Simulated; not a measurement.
# FH7W: reaction (ligand exchange)

Aim: the minimum-energy path and barrier of the reaction (ligand exchange). The ends are relaxed first, then joined by a nudged elastic band. Meant to form: W1–H8, H9–F2; to break: W1–F2, H9–H8. The start is a guess near the saddle point, from which both ends are pulled out.

Method: RKS B3LYP/def2-SVP.

1 further run of the same task is left out (it didn't finish).

## (1) The system as given

Bond lengths: W1–F2 2.200 Å, W1–H3 1.720 Å, W1–H4 1.720 Å, W1–H5 1.720 Å, W1–H6 1.720 Å, W1–H7 1.720 Å, W1–H8 2.020 Å, W1–H9 2.156 Å. Angles (14 of 28 angles, heavy atoms first): F2–W1–H3 90.0°, F2–W1–H4 90.0°, F2–W1–H5 90.0°, F2–W1–H6 90.0°, F2–W1–H7 180.0°, F2–W1–H8 71.6°, F2–W1–H9 40.9°, H3–W1–H4 90.0°, H3–W1–H5 180.0°, H3–W1–H6 90.0°, H3–W1–H7 90.0°, H3–W1–H8 48.9°, H3–W1–H9 63.1°, H4–W1–H5 90.0°.

Coordinates:

```xyz
9

W     0.0000    0.0000    0.0000
F     0.0000    0.0000    2.2000
H     1.7200    0.0000    0.0000
H     0.0000    1.7200    0.0000
H    -1.7200    0.0000    0.0000
H     0.0000   -1.7200    0.0000
H     0.0000    0.0000   -1.7200
H     1.3275    1.3829    0.6370
H     0.9769    1.0177    1.6302
```

## (2) A restrained relaxation towards end A

Springs on the bonds that form and break draw the guess towards this end; the thresholds are loose.

Input file input.yaml:

```yaml
crystal:
  periodic: [false, false, false]
  atoms:
    - { symbol: W, position_ang: [0.0, 0.0, 0.0] }
    - { symbol: F, position_ang: [0.0, 0.0, 2.2] }
    - { symbol: H, position_ang: [1.72, 0.0, 0.0] }
    - { symbol: H, position_ang: [0.0, 1.72, 0.0] }
    - { symbol: H, position_ang: [-1.72, 0.0, 0.0] }
    - { symbol: H, position_ang: [0.0, -1.72, 0.0] }
    - { symbol: H, position_ang: [0.0, 0.0, -1.72] }
    - { symbol: H, position_ang: [1.3275, 1.3829, 0.637] }
    - { symbol: H, position_ang: [0.9769, 1.0177, 1.6302] }
basis:
  gaussian: { orbitals: def2-SVP }
hamiltonian:
  xc: b3lyp
relax:
  f_tol: 0.15
  max_steps: 25
  restrain:
    - { distance: [0, 7], at: 2.92, k: 30.0 }
    - { distance: [8, 1], at: 2.12, k: 30.0 }
    - { distance: [0, 1], at: 1.85, k: 30.0 }
    - { distance: [8, 7], at: 0.66, k: 30.0 }
```

On the command line:

```console
> dft run input.yaml --threads 2 --pin off --max-ram 3072MiB --backend cpu --events-out ev --progress --plain --runs-dir out
```

Log:

```text
Warning: RAYON_NUM_THREADS=2 ignored (pool sized by the plan → 2); use --threads N
The last accepted step is kept in <dir> (removed where the run ends without a failure and the disk answers)
Engine: dft, aarch64-unknown-linux-gnu
Functional definition: B3LYP
  parameter a0 = 0.2
  parameter ax = 0.72
  parameter ac = 0.81
  exchange = (1 - a0 - ax)*slater_x + ax*b88_x + a0*exact_x
  correlation = (1 - ac)*vwn_rpa_c + ac*lyp_c
889 factors; integrals over basis functions are off by at most 3.8e-4 eV
mean field evaluation 1: about -4643.4012 eV, gradient 3.9e1 eV
mean field evaluation 2: about -4526.1629 eV, gradient 2.5e2 eV
mean field evaluation 4: about -4646.3262 eV, gradient 1.5e1 eV
mean field evaluation 8: about -4646.7503 eV, gradient 2.6e-1 eV
mean field evaluation 16: about -4646.7506 eV, gradient 3.0e-4 eV
mean field -4646.75056662 eV, -170.7649336427 hartree, gradient 3.7e-5 eV, S^2 0.000000; 2 other end points of the search recorded, 0 dependent functions left out
the calculation of the forces begins
reference -4646.75087041 eV, -170.7649448066 hartree; 15, 15 occupied and 66, 66 virtual orbitals, 889 factors
relax step   1: F+E_penalty+E_count = -4646.75056662 eV  Δ(F+E_penalty+E_count) = +0.000e0 eV  max|allowed force component| = 6.997e0 eV/Å  E_restraint = 22.46411009 eV  max|allowed force component, restraints' pulls added| = 2.163e1 eV/Å  Δτ_max = 0.0000 Å  (54 SCF iters, accepted)
  distance W 0 - H 7 = 2.0200 Å
  distance H 8 - F 1 = 1.5214 Å
  distance W 0 - F 1 = 2.2000 Å
  distance H 8 - H 7 = 1.1148 Å
these checks for a lower state are left out or cut short: starts, cluster_reference, orbital_swaps, neighbouring_geometries, increment
889 factors; integrals over basis functions are off by at most 5.0e-4 eV
mean field evaluation 32: about -4647.3330 eV, gradient 2.6e-2 eV
mean field -4647.33298379 eV, -170.7863370788 hartree, gradient 4.3e-5 eV, S^2 0.000000; 0 other end points of the search recorded, 0 dependent functions left out
the calculation of the forces begins
reference -4647.33328648 eV, -170.7863482026 hartree; 15, 15 occupied and 66, 66 virtual orbitals, 889 factors
relax step   2: F+E_penalty+E_count = -4647.33298379 eV  Δ(F+E_penalty+E_count) = -5.824e-1 eV  max|allowed force component| = 9.075e0 eV/Å  E_restraint = 9.59986054 eV  max|allowed force component, restraints' pulls added| = 1.279e1 eV/Å  Δτ_max = 0.1948 Å  (49 SCF iters, accepted)
  distance W 0 - H 7 = 2.3024 Å
  distance H 8 - F 1 = 1.7409 Å
  distance W 0 - F 1 = 2.0832 Å
  distance H 8 - H 7 = 0.9058 Å
these checks for a lower state are left out or cut short: starts, cluster_reference, orbital_swaps, neighbouring_geometries, increment
889 factors; integrals over basis functions are off by at most 7.6e-4 eV
mean field -4648.84727323 eV, -170.8419861892 hartree, gradient 1.9e-5 eV, S^2 0.000000; 0 other end points of the search recorded, 0 dependent functions left out
the calculation of the forces begins
reference -4648.84757694 eV, -170.8419973505 hartree; 15, 15 occupied and 66, 66 virtual orbitals, 889 factors
relax step   3: F+E_penalty+E_count = -4648.84727323 eV  Δ(F+E_penalty+E_count) = -1.514e0 eV  max|allowed force component| = 3.064e0 eV/Å  E_restraint = 2.32908813 eV  max|allowed force component, restraints' pulls added| = 6.969e0 eV/Å  Δτ_max = 0.1945 Å  (56 SCF iters, accepted)
  distance W 0 - H 7 = 2.5462 Å
  distance H 8 - F 1 = 2.0402 Å
  distance W 0 - F 1 = 1.8983 Å
  distance H 8 - H 7 = 0.7429 Å
these checks for a lower state are left out or cut short: starts, cluster_reference, orbital_swaps, neighbouring_geometries, increment
889 factors; integrals over basis functions are off by at most 7.7e-4 eV
mean field -4649.96044017 eV, -170.8828943200 hartree, gradient 5.0e-5 eV, S^2 0.000000; 0 other end points of the search recorded, 0 dependent functions left out
the calculation of the forces begins
reference -4649.96073864 eV, -170.8829052883 hartree; 15, 15 occupied and 66, 66 virtual orbitals, 889 factors
relax step   4: F+E_penalty+E_count = -4649.96044017 eV  Δ(F+E_penalty+E_count) = -1.113e0 eV  max|allowed force component| = 2.137e0 eV/Å  E_restraint = 0.34477929 eV  max|allowed force component, restraints' pulls added| = 2.701e0 eV/Å  Δτ_max = 0.1946 Å  (43 SCF iters, accepted)
  distance W 0 - H 7 = 2.7854 Å
  distance H 8 - F 1 = 2.1491 Å
  distance W 0 - F 1 = 1.8626 Å
  distance H 8 - H 7 = 0.7223 Å
these checks for a lower state are left out or cut short: starts, cluster_reference, orbital_swaps, neighbouring_geometries, increment
889 factors; integrals over basis functions are off by at most 7.4e-4 eV
mean field -4651.29062463 eV, -170.9317776971 hartree, gradient 2.4e-5 eV, S^2 0.000000; 0 other end points of the search recorded, 0 dependent functions left out
the calculation of the forces begins
reference -4651.29091305 eV, -170.9317882963 hartree; 15, 15 occupied and 66, 66 virtual orbitals, 889 factors
relax step   5: F+E_penalty+E_count = -4651.29062463 eV  Δ(F+E_penalty+E_count) = -1.330e0 eV  max|allowed force component| = 1.735e0 eV/Å  E_restraint = 0.06495866 eV  max|allowed force component, restraints' pulls added| = 1.735e0 eV/Å  Δτ_max = 0.1947 Å  (38 SCF iters, accepted)
  distance W 0 - H 7 = 2.9310 Å
  distance H 8 - F 1 = 2.1493 Å
  distance W 0 - F 1 = 1.8717 Å
  distance H 8 - H 7 = 0.7136 Å
these checks for a lower state are left out or cut short: starts, cluster_reference, orbital_swaps, neighbouring_geometries, increment
889 factors; integrals over basis functions are off by at most 6.8e-4 eV
mean field evaluation 64: about -4652.1376 eV, gradient 6.5e-2 eV
mean field -4652.13757055 eV, -170.9629023857 hartree, gradient 4.2e-5 eV, S^2 0.000000; 0 other end points of the search recorded, 0 dependent functions left out
the calculation of the forces begins
reference -4652.13785037 eV, -170.9629126689 hartree; 15, 15 occupied and 66, 66 virtual orbitals, 889 factors
relax step   6: F+E_penalty+E_count = -4652.13757055 eV  Δ(F+E_penalty+E_count) = -8.469e-1 eV  max|allowed force component| = 1.564e0 eV/Å  E_restraint = 0.10046413 eV  max|allowed force component, restraints' pulls added| = 9.557e-1 eV/Å  Δτ_max = 0.1948 Å  (35 SCF iters, accepted)
  distance W 0 - H 7 = 2.9605 Å
  distance H 8 - F 1 = 2.1263 Å
  distance W 0 - F 1 = 1.8802 Å
  distance H 8 - H 7 = 0.7241 Å
these checks for a lower state are left out or cut short: starts, cluster_reference, orbital_swaps, neighbouring_geometries, increment
889 factors; integrals over basis functions are off by at most 6.9e-4 eV
mean field -4652.40408164 eV, -170.9726964875 hartree, gradient 3.5e-5 eV, S^2 0.000000; 0 other end points of the search recorded, 0 dependent functions left out
the calculation of the forces begins
reference -4652.40435691 eV, -170.9727066037 hartree; 15, 15 occupied and 66, 66 virtual orbitals, 889 factors
relax step   7: F+E_penalty+E_count = -4652.40408164 eV  Δ(F+E_penalty+E_count) = -2.665e-1 eV  max|allowed force component| = 1.608e0 eV/Å  E_restraint = 0.17677186 eV  max|allowed force component, restraints' pulls added| = 2.344e0 eV/Å  Δτ_max = 0.1968 Å  (33 SCF iters, accepted)
  distance W 0 - H 7 = 2.9602 Å
  distance H 8 - F 1 = 2.1428 Å
  distance W 0 - F 1 = 1.8815 Å
  distance H 8 - H 7 = 0.7530 Å
these checks for a lower state are left out or cut short: starts, cluster_reference, orbital_swaps, neighbouring_geometries, increment
889 factors; integrals over basis functions are off by at most 5.8e-4 eV
mean field -4652.43776725 eV, -170.9739344108 hartree, gradient 3.7e-5 eV, S^2 0.000000; 0 other end points of the search recorded, 0 dependent functions left out
the calculation of the forces begins
reference -4652.43803984 eV, -170.9739444285 hartree; 15, 15 occupied and 66, 66 virtual orbitals, 889 factors
relax step   8: F+E_penalty+E_count = -4652.43776725 eV  Δ(F+E_penalty+E_count) = -3.369e-2 eV  max|allowed force component| = 2.321e0 eV/Å  E_restraint = 0.04767438 eV  max|allowed force component, restraints' pulls added| = 1.098e0 eV/Å  Δτ_max = 0.1763 Å  (32 SCF iters, accepted)
  distance W 0 - H 7 = 2.9395 Å
  distance H 8 - F 1 = 2.1379 Å
  distance W 0 - F 1 = 1.8746 Å
  distance H 8 - H 7 = 0.7032 Å
these checks for a lower state are left out or cut short: starts, cluster_reference, orbital_swaps, neighbouring_geometries, increment
889 factors; integrals over basis functions are off by at most 6.5e-4 eV
mean field -4652.45745488 eV, -170.9746579180 hartree, gradient 8.7e-6 eV, S^2 0.000000; 0 other end points of the search recorded, 0 dependent functions left out
the calculation of the forces begins
reference -4652.45772814 eV, -170.9746679601 hartree; 15, 15 occupied and 66, 66 virtual orbitals, 889 factors
relax step   9: F+E_penalty+E_count = -4652.45745488 eV  Δ(F+E_penalty+E_count) = -1.969e-2 eV  max|allowed force component| = 1.581e0 eV/Å  E_restraint = 0.06367357 eV  max|allowed force component, restraints' pulls added| = 4.101e-1 eV/Å  Δτ_max = 0.0947 Å  (33 SCF iters, accepted)
  distance W 0 - H 7 = 2.9352 Å
  distance H 8 - F 1 = 2.1331 Å
  distance W 0 - F 1 = 1.8724 Å
  distance H 8 - H 7 = 0.7178 Å
these checks for a lower state are left out or cut short: starts, cluster_reference, orbital_swaps, neighbouring_geometries, increment
889 factors; integrals over basis functions are off by at most 6.0e-4 eV
mean field -4652.45365540 eV, -170.9745182896 hartree, gradient 2.1e-5 eV, S^2 0.000000; 0 other end points of the search recorded, 0 dependent functions left out
the calculation of the forces begins
reference -4652.45392997 eV, -170.9745283799 hartree; 15, 15 occupied and 66, 66 virtual orbitals, 889 factors
relax step  10: F+E_penalty+E_count = -4652.45365540 eV  Δ(F+E_penalty+E_count) = +3.799e-3 eV  max|allowed force component| = 1.532e0 eV/Å  E_restraint = 0.35146401 eV  max|allowed force component, restraints' pulls added| = 5.579e0 eV/Å  Δτ_max = 0.1991 Å  (31 SCF iters, rejected (line search))
  distance W 0 - H 7 = 2.9401 Å
  distance H 8 - F 1 = 2.1464 Å
  distance W 0 - F 1 = 1.8736 Å
  distance H 8 - H 7 = 0.8076 Å
these checks for a lower state are left out or cut short: starts, cluster_reference, orbital_swaps, neighbouring_geometries, increment
889 factors; integrals over basis functions are off by at most 6.1e-4 eV
mean field evaluation 96: about -4652.4655 eV, gradient 5.1e-4 eV
mean field -4652.46552613 eV, -170.9749545309 hartree, gradient 8.7e-6 eV, S^2 0.000000; 0 other end points of the search recorded, 0 dependent functions left out
the calculation of the forces begins
reference -4652.46579957 eV, -170.9749645798 hartree; 15, 15 occupied and 66, 66 virtual orbitals, 889 factors
relax step  11: F+E_penalty+E_count = -4652.46552613 eV  Δ(F+E_penalty+E_count) = -8.071e-3 eV  max|allowed force component| = 1.659e0 eV/Å  E_restraint = 0.06127016 eV  max|allowed force component, restraints' pulls added| = 7.863e-2 eV/Å  Δτ_max = 0.0568 Å  (32 SCF iters, accepted)
  distance W 0 - H 7 = 2.9374 Å
  distance H 8 - F 1 = 2.1319 Å
  distance W 0 - F 1 = 1.8711 Å
  distance H 8 - H 7 = 0.7165 Å
889 factors; integrals over basis functions are off by at most 6.1e-4 eV
mean field -4652.46552613 eV, -170.9749545309 hartree, gradient 8.7e-6 eV, S^2 0.000000; 1 other end points of the search recorded, 0 dependent functions left out
the calculation of the forces begins
reference -4652.46579957 eV, -170.9749645798 hartree; 15, 15 occupied and 66, 66 virtual orbitals, 889 factors
Total energy: -4652.46579957 eV, -170.9749645798 hartree
Atom 0 at    -0.401845    -0.407824     0.328094 Å, force    -0.464688    -0.538430    -0.804439 eV/Å
Atom 1 at     0.110556     0.072938     2.062211 Å, force    -0.066070    -0.083249     0.682512 eV/Å
Atom 2 at     1.130022    -0.027827    -0.162832 Å, force    -0.027536     0.010081     0.029617 eV/Å
Atom 3 at    -0.057283     1.116084    -0.206312 Å, force     0.015638    -0.024045     0.008619 eV/Å
Atom 4 at    -1.745239     0.312659    -0.437241 Å, force     0.002524     0.014909    -0.005722 eV/Å
Atom 5 at     0.260986    -1.763170    -0.470014 Å, force     0.000751    -0.002722     0.005892 eV/Å
Atom 6 at    -0.104459    -0.160160    -1.321185 Å, force    -0.040052     0.004926    -0.007478 eV/Å
Atom 7 at     1.545731     1.643738     1.119414 Å, force     0.292240     0.422140    -1.567909 eV/Å
Atom 8 at     1.565931     1.614162     1.835065 Å, force     0.287194     0.196390     1.658907 eV/Å
Dipole moment:    -0.363837    -0.354712     0.179025 e Å
```

Wall time 22 s (2 threads of Arm Neoverse V2, shared host); peak memory 0.15 GiB.

Step by step:

```
step  energy from step 1 (eV)  largest force component (eV/Å)
   1                   0.0000                          6.9967
   2                  -0.5824                          9.0745
   3                  -2.0967                          3.0638
   4                  -3.2099                          2.1367
   5                  -4.5401                          1.7348
   6                  -5.3870                          1.5639
   7                  -5.6535                          1.6085
   8                  -5.6872                          2.3209
   9                  -5.7069                          1.5809
 10x                  -5.7031                          1.5317
  11                  -5.7150                          1.6589
```

Step 1 is the start. 1 step was tried and not accepted (10; marked x where the table lists them). Energies and forces in the table leave out the springs, which the log lists apart; the run stops on the force with the springs' pull added.

After: Bond lengths: W1–F2 1.871 Å, W1–H3 1.653 Å, W1–H4 1.651 Å, W1–H5 1.706 Å, W1–H6 1.707 Å, W1–H7 1.694 Å, H8–H9 0.717 Å. Angles (14 of 15 angles, heavy atoms first): F2–W1–H3 87.8°, F2–W1–H4 90.3°, F2–W1–H5 121.5°, F2–W1–H6 122.1°, F2–W1–H7 144.8°, H3–W1–H4 59.9°, H3–W1–H5 120.0°, H3–W1–H6 71.6°, H3–W1–H7 61.0°, H4–W1–H5 68.2°, H4–W1–H6 120.0°, H4–W1–H7 60.9°, H5–W1–H6 115.6°, H5–W1–H7 68.9°.

Pairs that crossed the distance rule for bonds on the way: came closer H8–H9; moved apart W1–H8, W1–H9.

## (3) Relaxing end A

It starts where the restrained run ended.

Input file input.yaml:

```yaml
crystal:
  periodic: [false, false, false]
  atoms:
    - { symbol: W, position_ang: [-0.401845, -0.407824, 0.328094] }
    - { symbol: F, position_ang: [0.110556, 0.072938, 2.062211] }
    - { symbol: H, position_ang: [1.130022, -0.027827, -0.162832] }
    - { symbol: H, position_ang: [-0.057283, 1.116084, -0.206312] }
    - { symbol: H, position_ang: [-1.745239, 0.312659, -0.437241] }
    - { symbol: H, position_ang: [0.260986, -1.76317, -0.470014] }
    - { symbol: H, position_ang: [-0.104459, -0.16016, -1.321185] }
    - { symbol: H, position_ang: [1.545731, 1.643738, 1.119414] }
    - { symbol: H, position_ang: [1.565931, 1.614162, 1.835065] }
basis:
  gaussian: { orbitals: def2-SVP }
hamiltonian:
  xc: b3lyp
relax:
  f_tol: 0.03
  max_steps: 50
```

On the command line:

```console
> dft run input.yaml --threads 2 --pin off --max-ram 3072MiB --backend cpu --events-out ev --progress --plain --runs-dir out
```

Log, cut to the lines that bear on the results:

```text
Warning: RAYON_NUM_THREADS=2 ignored (pool sized by the plan → 2); use --threads N
[...]
Functional definition: B3LYP
[...]
879 factors; integrals over basis functions are off by at most 4.0e-4 eV
[...]
mean field -4652.46552846 eV, -170.9749546163 hartree, gradient 4.6e-5 eV, S^2 0.000000; 0 other end points of the search recorded, 0 dependent functions left out
[...]
reference -4652.46580274 eV, -170.9749646961 hartree; 15, 15 occupied and 66, 66 virtual orbitals, 879 factors
[...]
relax step  19: F+E_penalty+E_count = -4652.80126243 eV  Δ(F+E_penalty+E_count) = -8.578e-4 eV  max|allowed force component| = 1.437e-1 eV/Å  Δτ_max = 0.0495 Å  (28 SCF iters, accepted)
[...]
relax step  24: F+E_penalty+E_count = -4652.80588932 eV  Δ(F+E_penalty+E_count) = -7.439e-4 eV  max|allowed force component| = 3.995e-2 eV/Å  Δτ_max = 0.0779 Å  (32 SCF iters, accepted)
[...]
relax step  25: F+E_penalty+E_count = -4652.80424603 eV  Δ(F+E_penalty+E_count) = +1.643e-3 eV  max|allowed force component| = 1.784e-1 eV/Å  Δτ_max = 0.1776 Å  (33 SCF iters, rejected (line search))
```

(Continued in part 2 of 4.)
